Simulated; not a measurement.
# NaTlS2 (I-III-VI2 ordering on zincblende lattice): maximally localised Wannier functions, part 2 of 4

Aim: build maximally localised Wannier functions for NaTlS2 (I-III-VI2 ordering on zincblende lattice) from several sets of trial orbitals, and check spreads and centres, and how well the models interpolate the bands. The runs, in order: PBE, anion s p, 4×4×4; PBE, anion s p, 6×6×6; PBE, anion p, 4×4×4; PBE, cation s and anion p, disentangled, 4×4×4; r2SCAN, anion s p, 4×4×4; r2SCAN, anion p, 4×4×4; r2SCAN, cation s and anion p, disentangled, 4×4×4; HSE06, anion s p, 4×4×4; HSE06, anion p, 4×4×4 (level, trial orbitals, Wannier mesh).

Plane waves, PAW; no spin-orbit coupling unless a run is so named.

## Step 4: PBE, anion p, 4×4×4

input.yaml

```yaml
crystal:
  lattice:
    - [2.1096216225, 1.2179906117, 7.3698459721]
    - [-2.1096216225, 1.2179906117, 7.3698459721]
    - [0.0, -2.4359812233, 7.3698459721]
  atoms:
    - { symbol: Na, position: [1.0034003959, 0.0034003959, 0.0034003959] }
    - { symbol: Tl, position: [0.4899771025, 0.4899771025, 0.4899771025] }
    - { symbol: S, position: [0.3819097453, 0.3819097453, 0.3819097453] }
    - { symbol: S, position: [0.8747127563, 0.8747127563, 0.8747127563] }
kpoints:
  mp_grid: { grid: [6, 6, 6] }
  band_path:
    path:
      - [[0.0, 0.0, 0.0], [-0.5, -0.5, -0.5], [-0.5, -0.1848754026869, -0.8151245973131]]
      - [[-0.1848754026869, 0.1848754026869, -0.5], [-9.785207840454e-17, -2.717308548313e-17, -0.5], [0.0, 0.0, 0.0], [-1.499324843273e-16, 0.3424377013435, -0.3424377013435]]
      - [[-0.3424377013435, -5.434617096626e-17, -0.6575622986565], [-0.5, -5.434617096626e-17, -0.5], [0.0, 0.0, 0.0]]
    npoints: 10
hamiltonian:
  xc: pbe
scf:
  occupations: { method: fermi_dirac, width: 0.02 }
  n_extra_bands: 6
output:
  forces: false
  stress: false
  eigenvalues: true
  wannier:
    kmesh: [4, 4, 4]
    projections: [{ species: S, l: p, shell: 3 }]
    minimise: true
    write_hr: true
    conv_tol: 1.0e-08
    max_iter: 3000
```

The run is started by

```sh
$ dft run input.yaml --threads 4 --pin off --max-ram 3686MiB --backend cpu --events-out ev --progress --plain --runs-dir out
```

What it wrote:

```text
Warning: RAYON_NUM_THREADS=4 ignored (pool sized by the plan → 4); use --threads N
basis.fft_grid_basis auto: the FFT boxes are laid along the combinations [[1, 0, -1], [0, 1, -1], [0, 0, 1]] of the cell's own vectors, 4.219, 4.219 and 7.762 Å long. The dense box has 30×30×54 points. Along the cell's own vectors, as sized, it would have 54×54×54, 3.24 times as many. Of the 6 symmetry operations that the crystal satisfies within crystal.symmetry.tolerance (time reversal apart; of a slab, those that keep its plane) the dense box along the cell's own vectors carries 6, and the one as laid loses 4 of those. basis.fft_grid_basis: typed keeps the cell's own vectors: state it where this run's energies or levels are differenced outside the engine with another run's, or held beside a run that keeps those vectors.
scf.n_extra_bands = 6 over 17 filled bands (N_el = 34.0): the run solves 23 bands
Engine: dft, x86_64-unknown-linux-gnu
Pseudopotentials: kind: paw
Pseudopotential: Na, paw, valence charge 9, recommended cutoff 420 eV (normal), Na.paw
Pseudopotential: Tl, paw, valence charge 13, recommended cutoff 420 eV (normal), Tl.paw
Pseudopotential: S, paw, valence charge 6, recommended cutoff 420 eV (normal), S.paw
Functional definition: PBE
  parameter kappa = 0.804
  parameter beta = 0.06672455060314922
  exchange = pbe_x(kappa = kappa, mu = beta*pi^2/3)
  correlation = pbe_c(beta = beta)
Crystal: 4 atoms, lattice volume = 113.621 Å³
Basis set: ecut = 420 eV, 2197 PW (Γ), FFT grids on a1−a3, a2−a3, a3
Bands: 23, of which v1, the nominal top of the filled ones, is band 17 counted from 1 (16 counted from 0)
Symmetry: 6 space group operations
Space group: R3m (ITA 160), of the structure as read, at distance tolerance 4.8e-5 Å
k-points: 32 of 216 (time reversal used)
Non-local potential: Na, projectors of the file, l = 0: 3, l = 1: 2, l = 2: 1
Non-local potential: Tl, projectors of the file, l = 0: 2, l = 1: 2, l = 2: 2, l = 3: 1
Non-local potential: S, projectors of the file, l = 0: 2, l = 1: 2, l = 2: 2
PAW form: soft (Blöchl's): semilocal exchange-correlation on the pseudo side does not see the compensation charge
PAW one-centre angular grid: Na, 110 points (default); XC on 64 Gauss nodes
PAW one-centre angular grid: Tl, 590 points (default); XC on 64 Gauss nodes
PAW one-centre angular grid: S, 110 points (default); XC on 64 Gauss nodes
Initial density: superposition of atomic densities (neutral atoms: chi_scale 0, normalization atom), corrected by the library's trained network
Initial wavefunctions: pseudopotential atomic-orbital guess
Functional: x = pbe(κ = 0.804, μ = 0.2195149727645171), c = pbe(β = 0.06672455060314922)
SCF iter   1: F=—  HF=-14736.532243 eV  |F-HF|=—  |Δ(HF+E_count)|=         —  Δρ=2.79e-3  dr2=2.82e-2  ethr=1.77e-3  ⟨swp⟩=6.7  Hψ=3982  notcnv=0
preconditioner: auto → Resta (q_TF=auto, 2.231 Å⁻¹)  ε∞=3.1  [insulator: Δε(μ)=0.153 eV  Ē_g=12.168 eV  σ=0.020 eV  W_gap=0.88  n_scr=28 (ndim 8)  ℏωp=17.8 eV  f_vac=0.116  D(μ)=0.44/eV (n_scr^D=0)  ε∞_Penn≈3.1]
SCF iter   2: F=—  HF=-14736.525732 eV  |F-HF|=—  |Δ(HF+E_count)|=   6.51e-3  Δρ=1.56e-3  dr2=3.42e-3  ethr=8.29e-5  ⟨swp⟩=2.2  Hψ=1157  notcnv=0  defer=43
preconditioner: auto → LDOS  [insulator: Δε(μ)=0.313 eV  Ē_g=12.180 eV  σ=0.020 eV  W_gap=0.57  n_scr=28 (ndim 8)  ℏωp=17.8 eV  f_vac=0.117  D(μ)=1.07/eV (n_scr^D=2)  ε∞_Penn≈3.1  β→1.0]
SCF iter   3: F=—  HF=-14736.525110 eV  |F-HF|=—  |Δ(HF+E_count)|=   6.22e-4  Δρ=4.66e-4  dr2=6.36e-4  ethr=1.00e-5  ⟨swp⟩=2.0  Hψ=1226  notcnv=0  defer=43
SCF iter   4: F=—  HF=-14736.525094 eV  |F-HF|=—  |Δ(HF+E_count)|=   1.52e-5  Δρ=1.46e-4  dr2=4.56e-5  ethr=1.87e-6  ⟨swp⟩=2.0  Hψ=852  notcnv=0  defer=43
SCF iter   5: F=—  HF=-14736.525098 eV  |F-HF|=—  |Δ(HF+E_count)|=   3.79e-6  Δρ=5.54e-5  dr2=5.33e-6  ethr=1.34e-7  ⟨swp⟩=2.5  Hψ=1110  notcnv=0  defer=43
SCF iter   6: F=—  HF=-14736.525099 eV  |F-HF|=—  |Δ(HF+E_count)|=   7.90e-7  Δρ=1.49e-5  dr2=7.92e-7  ethr=1.57e-8  ⟨swp⟩=2.0  Hψ=1080  notcnv=0  defer=43
SCF iter   7: F=-14736.525099 eV  HF=-14736.525099 eV  |F-HF|=1.55e-8  |Δ(HF+E_count)|=   3.79e-8  Δρ=4.68e-6  dr2=3.61e-8  ethr=2.94e-10  ⟨swp⟩=6.6  Hψ=2550  notcnv=0
SCF 1 converged in 7 iterations: F = -14736.525099 eV  dr2 = 3.61e-8
NSCF: frozen V_eff on 73 k-points
NSCF: frozen V_eff on 16 k-points
the Wannier pass solved 16 of the 64 points of its mesh, and has the states at the others by symmetry: states obtained by the crystal's operations at points that were solved too leave a residual of 1.36e-13 eV (read by the count's bands and the next), within 1.11e-5 eV
NSCF: frozen V_eff on 16 k-points
the Wannier pass solved 16 of the 64 points of its mesh, and has the states at the others by symmetry: states obtained by the crystal's operations at points that were solved too leave a residual of 1.96e-13 eV (read by the count's bands and the next), within 1.11e-5 eV
SCF converged after 7 iterations
Free energy (F): -14736.525099 eV
Harris-Foulkes:  -14736.525099 eV  (|F-HF|=1.55e-8)
Internal energy: -14736.523491 eV  (E = F + TS)
E sigma→0 (E₀):  -14736.524295 eV
Entropy (-TS):   -0.001608 eV (-0.402 meV/atom)
Fermi energy:    3.550961 eV
--- Per-component energies (eV) ---
  E_band       = -295.444204
  E_kinetic    = 670.879616
  E_local      = -2962.627185  (includes V_loc(G=0)·N_el)
  E_nonlocal   = 490.427588
  E_hartree    = 1100.435615
  E_xc         = -461.217002
  E_vxc        = -363.842270  (∫ρ·V_xc dr)
  E_paw        = -11633.666749  (= ΣΔE_a)
  E_vpaw       = -331.153700  (= ΣTr[D̂ρ^β])
  E_aug_tail   = 0.000002  (compensation charges beyond the density's cutoff)
  E_ewald      = -1940.755377
  E_smearing   = -0.001608  (= −TS)
  E_closure    = 0.000000  (closes the sum)
  Σ components = -14736.525099   (vs F -14736.525099, Δ=0.00e0)
--- Band table (eV; the first three rows and the last of 32) ---
  k-point 0: bands = ["-46.5945", "-18.5266", "-18.5197", "-18.5197", "-9.1263", "-8.5814", "-7.5694", "-7.5694", "-7.4082", "-7.4082", "-6.4922", "-1.5839", "2.0919", "2.0919", "2.5483", "3.2918", "3.5308", "3.5308", "7.8560", "8.7840", "8.7840", "10.0834", "10.4916"]
  k-point 1: bands = ["-46.5944", "-18.5266", "-18.5228", "-18.5204", "-9.0996", "-8.5581", "-7.5493", "-7.4595", "-7.4018", "-7.4011", "-6.4454", "-1.6391", "1.1883", "1.8817", "2.4087", "2.9910", "3.4575", "4.3454", "7.8412", "8.7595", "9.1405", "9.8732", "10.7724"]
  k-point 2: bands = ["-46.5943", "-18.5308", "-18.5246", "-18.5218", "-9.0670", "-8.5113", "-7.5224", "-7.4514", "-7.3718", "-7.0647", "-6.3798", "-2.0559", "0.6873", "1.5030", "1.9495", "2.3408", "3.3179", "5.1014", "7.4741", "9.2872", "9.7071", "9.9105", "10.7317"]
  k-point 31: bands = ["-46.5945", "-18.5267", "-18.5197", "-18.5197", "-9.1170", "-8.5713", "-7.5694", "-7.5694", "-7.4081", "-7.4081", "-6.5554", "-1.3501", "1.7955", "2.0997", "2.0997", "3.5062", "3.5062", "3.9650", "7.9499", "8.9132", "8.9132", "9.5576", "10.2110"]
Wannier search: line search 1 of at most 3000: gauge-dependent spread (as the search counts it) 0.4761073 Å², largest recent change 9.3e-2 Å² and fall left 5.5e-4 Å² against conv_tol 1.0e-8 Å², 0 stops escaped
```

Wall time 3.1 s (4 threads of INTEL XEON PLATINUM 8581C at 2.10GHz (Emerald Rapids), shared host); peak memory 0.47 GiB.

wannier.win names the bands that the functions span: 12, combinations of 13-18 (counted from 1; 17 are filled by count, though the bands overlap). Combinations are drawn from entangled bands, so such a model needn't follow any one band.

The head of wannier.spreads.toml:

```toml
omega_i_ang2 = 13.922314649699764
omega_d_ang2 = 0.014446775020576511
omega_od_ang2 = 0.36798843844268414
omega_total_ang2 = 14.304749863163025
least_projectability = 0.5597675203670331
b_vectors_match_mmn = true
n_iter = 23
converged = true
rejected_fitted_steps = 0
```

The functions (centres in Å, on-site energies from the highest level of the last filled band):

```tsv
n	x	y	z	spread (Å²)	on-site (eV)	nearest atoms	distance (Å)
1	0.000	0.000	9.085	2.944	-3.237	S3	0.64
2	0.000	0.014	8.515	1.840	-0.777	S3	0.07
3	0.000	-0.014	8.515	1.840	-0.777	S3	0.07
4	-0.295	0.171	19.151	2.560	-2.860	S4	0.39
5	0.295	0.171	19.151	2.560	-2.860	S4	0.39
6	0.000	-0.341	19.151	2.560	-2.860	S4	0.39
```

The largest hoppings ⟨m, 0|H|n, R⟩, one of each Hermitian pair (signs follow the phases of the functions):

```tsv
m	n	R	distance (Å)	t (eV)
6	1	0 0 1	3.41	1.029
5	1	1 0 0	3.41	-1.027
4	1	0 1 0	3.41	1.027
5	6	1 0 -1	3.63	0.634
4	6	0 1 -1	3.63	-0.634
5	4	1 -1 0	3.63	0.634
6	3	0 0 1	3.89	0.326
5	2	1 0 0	3.88	0.285
```

Interpolated bands at the corners of the path, eV from the highest level of the last filled band:

```tsv
point	e1	e2	e3	e4	e5	e6
Γ	-5.11	-1.44	-1.44	-0.98	0.00	0.00
T	-4.88	-1.74	-1.43	-1.43	-0.02	-0.02
H_2	-5.98	-3.24	-2.23	-2.01	-0.95	-0.93
H_0	-5.98	-3.24	-2.23	-2.01	-0.95	-0.94
L	-5.96	-2.70	-2.20	-1.95	-1.48	-0.28
Γ	-5.11	-1.44	-1.44	-0.98	0.00	0.00
S_0	-5.98	-3.25	-2.22	-2.02	-0.99	-0.91
S_2	-5.98	-3.25	-2.22	-2.02	-0.99	-0.91
F	-6.02	-2.80	-2.22	-1.76	-1.11	-0.23
Γ	-5.11	-1.44	-1.44	-0.98	0.00	0.00
```

Along the path each interpolated band stays within 0.04, 0.14, 0.03, 0.02, 0.09, 0.01 eV of the nearest computed level, from the lowest band up.

## Step 5: PBE, cation s and anion p, disentangled, 4×4×4

input.yaml, as its differences from that of step 4:

```diff
@@ -22,3 +22,3 @@
   occupations: { method: fermi_dirac, width: 0.02 }
-  n_extra_bands: 6
+  n_extra_bands: 8
 output:
@@ -29,3 +29,6 @@
     kmesh: [4, 4, 4]
-    projections: [{ species: S, l: p, shell: 3 }]
+    projections:
+      - { species: Tl, l: s, shell: 6 }
+      - { species: Na, l: s, shell: 3 }
+      - { species: S, l: p, shell: 3 }
     minimise: true
@@ -34 +37,2 @@
     max_iter: 3000
+    disentanglement: { window: [-6.47, 15.53], frozen_window: [-3.47, 4.33] }
```

The run is started by

```sh
$ dft run input.yaml --threads 4 --pin off --max-ram 3686MiB --backend cpu --events-out ev --progress --plain --runs-dir out
```

What it wrote:

```text
Warning: RAYON_NUM_THREADS=4 ignored (pool sized by the plan → 4); use --threads N
basis.fft_grid_basis auto: the FFT boxes are laid along the combinations [[1, 0, -1], [0, 1, -1], [0, 0, 1]] of the cell's own vectors, 4.219, 4.219 and 7.762 Å long. The dense box has 30×30×54 points. Along the cell's own vectors, as sized, it would have 54×54×54, 3.24 times as many. Of the 6 symmetry operations that the crystal satisfies within crystal.symmetry.tolerance (time reversal apart; of a slab, those that keep its plane) the dense box along the cell's own vectors carries 6, and the one as laid loses 4 of those. basis.fft_grid_basis: typed keeps the cell's own vectors: state it where this run's energies or levels are differenced outside the engine with another run's, or held beside a run that keeps those vectors.
scf.n_extra_bands = 8 over 17 filled bands (N_el = 34.0): the run solves 25 bands
[... 10 set-up lines as earlier in the session ...]
Crystal: 4 atoms, lattice volume = 113.621 Å³
Basis set: ecut = 420 eV, 2197 PW (Γ), FFT grids on a1−a3, a2−a3, a3
Bands: 25, of which v1, the nominal top of the filled ones, is band 17 counted from 1 (16 counted from 0)
[... 2 set-up lines as earlier in the session ...]
k-points: 32 of 216 (time reversal used)
[... 10 set-up lines as earlier in the session ...]
SCF iter   1: F=—  HF=-14736.532196 eV  |F-HF|=—  |Δ(HF+E_count)|=         —  Δρ=2.79e-3  dr2=2.82e-2  ethr=1.77e-3  ⟨swp⟩=6.5  Hψ=4236  notcnv=0  defer=1
preconditioner: auto → Resta (q_TF=auto, 2.231 Å⁻¹)  ε∞=2.9  [insulator: Δε(μ)=0.153 eV  Ē_g=13.006 eV  σ=0.020 eV  W_gap=0.88  n_scr=28 (ndim 8)  ℏωp=17.8 eV  f_vac=0.116  D(μ)=0.44/eV (n_scr^D=0)  ε∞_Penn≈2.9]
SCF iter   2: F=—  HF=-14736.525728 eV  |F-HF|=—  |Δ(HF+E_count)|=   6.47e-3  Δρ=1.61e-3  dr2=3.64e-3  ethr=8.30e-5  ⟨swp⟩=2.1  Hψ=1260  notcnv=0  defer=62
preconditioner: auto → LDOS  [insulator: Δε(μ)=0.313 eV  Ē_g=13.022 eV  σ=0.020 eV  W_gap=0.63  n_scr=28 (ndim 8)  ℏωp=17.8 eV  f_vac=0.117  D(μ)=1.10/eV (n_scr^D=2)  ε∞_Penn≈2.9  β→1.0]
SCF iter   3: F=—  HF=-14736.525105 eV  |F-HF|=—  |Δ(HF+E_count)|=   6.23e-4  Δρ=4.65e-4  dr2=6.64e-4  ethr=1.07e-5  ⟨swp⟩=2.0  Hψ=1316  notcnv=0  defer=62
SCF iter   4: F=—  HF=-14736.525089 eV  |F-HF|=—  |Δ(HF+E_count)|=   1.65e-5  Δρ=1.47e-4  dr2=4.39e-5  ethr=1.95e-6  ⟨swp⟩=2.0  Hψ=875  notcnv=0  defer=62
SCF iter   5: F=—  HF=-14736.525098 eV  |F-HF|=—  |Δ(HF+E_count)|=   8.83e-6  Δρ=5.41e-5  dr2=4.36e-6  ethr=1.29e-7  ⟨swp⟩=3.0  Hψ=1233  notcnv=0  defer=62
SCF iter   6: F=—  HF=-14736.525099 eV  |F-HF|=—  |Δ(HF+E_count)|=   1.19e-6  Δρ=1.39e-5  dr2=6.71e-7  ethr=1.28e-8  ⟨swp⟩=2.0  Hψ=1124  notcnv=0  defer=62
SCF iter   7: F=-14736.525099 eV  HF=-14736.525099 eV  |F-HF|=1.61e-8  |Δ(HF+E_count)|=   2.20e-8  Δρ=4.55e-6  dr2=3.16e-8  ethr=2.94e-10  ⟨swp⟩=6.5  Hψ=2852  notcnv=0
SCF 1 converged in 7 iterations: F = -14736.525099 eV  dr2 = 3.16e-8
NSCF: frozen V_eff on 73 k-points
NSCF: frozen V_eff on 16 k-points
the Wannier pass solved 16 of the 64 points of its mesh, and has the states at the others by symmetry: states obtained by the crystal's operations at points that were solved too leave a residual of 2.01e-13 eV (read by the count's bands and the next), within 1.11e-5 eV
NSCF: frozen V_eff on 16 k-points
the Wannier pass solved 16 of the 64 points of its mesh, and has the states at the others by symmetry: states obtained by the crystal's operations at points that were solved too leave a residual of 3.13e-13 eV (read by the count's bands and the next), within 1.11e-5 eV
NSCF: frozen V_eff on 16 k-points
the Wannier pass solved 16 of the 64 points of its mesh, and has the states at the others by symmetry: states obtained by the crystal's operations at points that were solved too leave a residual of 3.30e-13 eV (read by the count's bands and the next), within 1.11e-5 eV
SCF converged after 7 iterations
Free energy (F): -14736.525099 eV
Harris-Foulkes:  -14736.525099 eV  (|F-HF|=1.61e-8)
Internal energy: -14736.523491 eV  (E = F + TS)
E sigma→0 (E₀):  -14736.524295 eV
Entropy (-TS):   -0.001608 eV (-0.402 meV/atom)
Fermi energy:    3.550974 eV
--- Per-component energies (eV) ---
  E_band       = -295.444112
  E_kinetic    = 670.879639
  E_local      = -2962.626885  (includes V_loc(G=0)·N_el)
  E_nonlocal   = 490.427561
  E_hartree    = 1100.435285
  E_xc         = -461.217010
  E_vxc        = -363.842281  (∫ρ·V_xc dr)
  E_paw        = -11633.666707  (= ΣΔE_a)
  E_vpaw       = -331.153708  (= ΣTr[D̂ρ^β])
  E_aug_tail   = 0.000002  (compensation charges beyond the density's cutoff)
  E_ewald      = -1940.755377
  E_smearing   = -0.001608  (= −TS)
  E_closure    = 0.000000  (closes the sum)
  Σ components = -14736.525099   (vs F -14736.525099, Δ=0.00e0)
--- Band table (eV; the first three rows and the last of 32) ---
  k-point 0: bands = ["-46.5945", "-18.5267", "-18.5197", "-18.5197", "-9.1264", "-8.5814", "-7.5694", "-7.5694", "-7.4082", "-7.4082", "-6.4922", "-1.5839", "2.0919", "2.0919", "2.5482", "3.2918", "3.5308", "3.5308", "7.8560", "8.7840", "8.7840", "10.0834", "10.4916", "12.3667", "12.3667"]
  k-point 1: bands = ["-46.5944", "-18.5266", "-18.5228", "-18.5204", "-9.0996", "-8.5581", "-7.5493", "-7.4595", "-7.4018", "-7.4011", "-6.4454", "-1.6391", "1.1882", "1.8817", "2.4087", "2.9910", "3.4575", "4.3454", "7.8412", "8.7595", "9.1405", "9.8732", "10.7725", "11.8518", "12.5410"]
  k-point 2: bands = ["-46.5943", "-18.5308", "-18.5246", "-18.5218", "-9.0670", "-8.5113", "-7.5224", "-7.4514", "-7.3718", "-7.0646", "-6.3798", "-2.0559", "0.6872", "1.5030", "1.9495", "2.3408", "3.3179", "5.1014", "7.4741", "9.2872", "9.7071", "9.9105", "10.7317", "11.3781", "12.3322"]
  k-point 31: bands = ["-46.5945", "-18.5267", "-18.5197", "-18.5197", "-9.1171", "-8.5712", "-7.5694", "-7.5694", "-7.4081", "-7.4081", "-6.5554", "-1.3501", "1.7955", "2.0997", "2.0997", "3.5062", "3.5062", "3.9650", "7.9499", "8.9132", "8.9132", "9.5576", "10.2110", "12.7325", "12.7325"]
Wannier search: line search 1 of at most 3000: gauge-dependent spread (as the search counts it) 0.4713456 Å², largest recent change 8.3e-1 Å² and fall left 1.1e-3 Å² against conv_tol 1.0e-8 Å², 0 stops escaped
WARN: <dir> 58 periodic images of 52 elements of H(R) lie 4.88e-4 to 1.95e-3 Å beyond their element's nearest image, near the 9.77e-4 Å window within which an element is shared among its images; whether they share it moves the interpolated H(k) by 2.2e-2 eV (Frobenius norm, root mean square over the Brillouin zone); at the model's own mesh points H(k) does not change
```

Wall time 4.9 s (4 threads of INTEL XEON PLATINUM 8581C at 2.10GHz (Emerald Rapids), shared host); peak memory 0.49 GiB.

The windows are typed on the program's own energy scale, on which the last band filled by count tops at 3.53 eV (the bands overlap, so it is not filled everywhere).

The head of wannier.spreads.toml:

```toml
omega_i_ang2 = 17.218821350221873
omega_d_ang2 = 0.023551038119275825
omega_od_ang2 = 0.4419328891360058
omega_total_ang2 = 17.684305277477154
least_projectability = 0.36261591855590014
b_vectors_match_mmn = true
n_iter = 26
converged = true
rejected_fitted_steps = 0
dis_converged = true
dis_n_iter = 489
dis_n_moved = 0
dis_level_miss = 0.004266817677277075
```

The functions (centres in Å, on-site energies from the highest level of the last filled band):

```tsv
n	x	y	z	spread (Å²)	on-site (eV)	nearest atoms	distance (Å)
1	0.000	0.000	11.110	2.361	-1.653	Tl2	0.28
2	2.110	1.218	6.651	3.476	5.431	Na1	0.79
3	0.000	-0.001	8.710	2.234	-1.988	S3	0.27
4	0.000	0.007	8.549	1.779	-0.661	S3	0.11
5	0.000	-0.006	8.549	1.780	-0.661	S3	0.11
6	0.030	0.017	19.185	1.939	-1.466	S4	0.16
7	-0.045	0.040	19.223	2.058	-2.092	S4	0.13
8	0.012	-0.059	19.223	2.058	-2.092	S4	0.13
```

The largest hoppings ⟨m, 0|H|n, R⟩, one of each Hermitian pair (signs follow the phases of the functions):

```tsv
m	n	R	distance (Å)	t (eV)
1	3	0 0 0	2.40	-2.130
6	2	0 1 1	2.21	-2.055
8	1	0 0 1	2.49	1.665
7	1	0 1 0	2.49	1.665
6	1	1 0 0	2.50	1.083
8	1	1 0 0	2.57	-0.961
7	1	1 0 0	2.57	-0.961
2	5	1 0 -1	3.08	0.723
```

Interpolated bands at the corners of the path, eV from the highest level of the last filled band:

```tsv
point	e1	e2	e3	e4	e5	e6	e7	e8
Γ	-5.11	-1.44	-1.44	-0.98	-0.24	0.00	0.00	5.42
T	-4.88	-1.74	-1.43	-1.43	-0.02	-0.02	0.43	5.40
H_2	-6.00	-3.21	-2.24	-2.01	-0.95	-0.94	2.36	7.37
H_0	-6.01	-3.21	-2.23	-2.01	-0.95	-0.93	2.36	7.36
L	-5.96	-2.70	-2.20	-1.95	-1.48	-0.28	1.93	7.30
Γ	-5.11	-1.44	-1.44	-0.98	-0.24	0.00	0.00	5.42
S_0	-6.01	-3.22	-2.22	-2.01	-0.99	-0.92	2.38	7.40
S_2	-6.01	-3.22	-2.23	-2.01	-0.99	-0.92	2.39	7.41
F	-6.02	-2.81	-2.22	-1.76	-1.11	-0.23	1.33	6.65
Γ	-5.11	-1.44	-1.44	-0.98	-0.24	0.00	0.00	5.42
```

Along the path each interpolated band stays within 0.01, 0.01, 0.01, 0.01, 0.01, 0.01, 0.30, 0.59 eV of the nearest computed level, from the lowest band up; bands outside the frozen window needn't match, and between the mesh's points a coarse mesh lets the others stray too.

(Part 2 of 4 ends here.)
